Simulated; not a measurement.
B₂FH₃O₂, SMILES OBB(O)F, a rigid torsion scan

Run with the Python package of the program (0.2.0).

`b2fh3o2_torsion.py`
```python
'''Rigid torsion scan of B2FH3O2.'''

import warnings

import dft as az
from ase import Atoms


def main() -> None:
    warnings.simplefilter('ignore', az.DeckWarning)

    atoms = Atoms(['O', 'B', 'B', 'O', 'F', 'H', 'H', 'H'], positions=[
        (-0.9799, 1.0923, 0.952),
        (0.2286, 0.8573, 0.2561),
        (0.4488, -0.6075, -0.4859),
        (-0.4932, -1.6144, -0.4569),
        (1.7339, -0.8832, -1.1617),
        (-1.6075, 1.5573, 0.2441),
        (1.1107, 1.6809, 0.2403),
        (-0.3492, -2.1399, 0.3562),
    ])

    # start the scan from a relaxed geometry
    first = (
        az.Crystal.molecule_from_ase(atoms).calculation()
        .basis(gaussian='6-31G*')
        .functional('pbe')
        .relax(force_tolerance=0.02, max_steps=80)
    )
    atoms.positions = first.run().report['positions_ang']

    start = atoms.get_dihedral(1, 2, 3, 7)
    energies = {}
    for turn in range(0, 360, 40):
        turned = atoms.copy()
        turned.set_dihedral(1, 2, 3, 7, start + turn, indices=[3, 7])
        setup = (
            az.Crystal.molecule_from_ase(turned).calculation()
            .basis(gaussian='6-31G*')
            .functional('pbe')
        )
        energies[round((start + turn) % 360)] = setup.run().report['free_energy_ev']
    floor = min(energies.values())
    print('dihedral B1-B2-O3-H7 (deg)   E - E(min) (kJ/mol)')
    for angle, e in sorted(energies.items()):
        print(f'{angle:8d} {96.485332 * (e - floor):14.3f}  ' + '#' * int(30 * (e - floor) / max(max(energies.values()) - floor, 1e-9)))


if __name__ == '__main__':
    main()
```

```console
$ python b2fh3o2_torsion.py
dihedral B1-B2-O3-H7 (deg)   E - E(min) (kJ/mol)
      40         24.823  ############
      80         61.311  ##############################
     120         49.362  ########################
     160         13.556  ######
     200         13.546  ######
     240         49.345  ########################
     280         61.300  #############################
     320         24.801  ############
     360          0.000
```

The scan is rigid and the energies are electronic, in a modest basis. With rigid groups the curve can differ much from the relaxed path, the start wasn't checked as a minimum of this torsion, and equivalent turns needn't return to the same energy. It ran for 39 s on 1 thread of Arm Neoverse V2, on a shared host, peak memory 0.21 GiB.
